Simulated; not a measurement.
# CH6BClSSi: the cost of one run

Method: RKS PBE0-D4/STO-3G.

## Step 1: Starting point

Bond lengths: S1–Si2 2.101 Å, Si2–B3 1.911 Å, B3–C4 1.634 Å, C4–Cl5 1.723 Å, S1–H6 1.429 Å, Si2–H7 1.463 Å, Si2–H8 1.434 Å, B3–H9 1.168 Å, C4–H10 1.077 Å, C4–H11 1.192 Å. Angles (14 of 16 angles, heavy atoms first): S1–Si2–B3 108.2°, Si2–B3–C4 123.9°, B3–C4–Cl5 110.7°, S1–Si2–H7 111.2°, S1–Si2–H8 110.2°, B3–Si2–H7 108.1°, B3–Si2–H8 108.4°, Si2–S1–H6 94.2°, Si2–B3–H9 122.7°, C4–B3–H9 113.3°, B3–C4–H10 111.4°, B3–C4–H11 105.3°, Cl5–C4–H10 113.7°, Cl5–C4–H11 108.9°.

Coordinates:

```xyz
11

S    -2.0756    1.2868    0.3483
Si   -1.2103   -0.2099   -0.8462
B     0.6640   -0.2562   -0.4787
C     1.2949   -0.5164    1.0060
Cl    2.1478    0.8754    1.5562
H    -1.3090    2.3431   -0.2347
H    -1.3869    0.0814   -2.2687
H    -1.7676   -1.4897   -0.5159
H     1.4730   -0.0497   -1.2959
H     1.8784   -1.4208    1.0322
H     0.3568   -0.7009    1.7178
```

## Step 2: Relaxing the start

Contents of input.yaml:

```yaml
crystal:
  periodic: [false, false, false]
  atoms:
    - { symbol: S, position_ang: [-2.0756, 1.2868, 0.3483] }
    - { symbol: Si, position_ang: [-1.2103, -0.2099, -0.8462] }
    - { symbol: B, position_ang: [0.664, -0.2562, -0.4787] }
    - { symbol: C, position_ang: [1.2949, -0.5164, 1.006] }
    - { symbol: Cl, position_ang: [2.1478, 0.8754, 1.5562] }
    - { symbol: H, position_ang: [-1.309, 2.3431, -0.2347] }
    - { symbol: H, position_ang: [-1.3869, 0.0814, -2.2687] }
    - { symbol: H, position_ang: [-1.7676, -1.4897, -0.5159] }
    - { symbol: H, position_ang: [1.473, -0.0497, -1.2959] }
    - { symbol: H, position_ang: [1.8784, -1.4208, 1.0322] }
    - { symbol: H, position_ang: [0.3568, -0.7009, 1.7178] }
basis:
  gaussian: { orbitals: STO-3G }
hamiltonian:
  xc: pbe0
  dispersion: d4
relax:
  f_tol: 0.02
  max_steps: 40
scf:
  lower_state_search: "off"
```

Run with:

```
> dft run input.yaml --threads 1 --pin off --max-ram 2048MiB --backend cpu --events-out ev --progress --plain --runs-dir out
```

What time and memory should one allow on 1 thread of Arm Neoverse V2, shared host?

About 70 s, with a peak of 0.17 GiB.
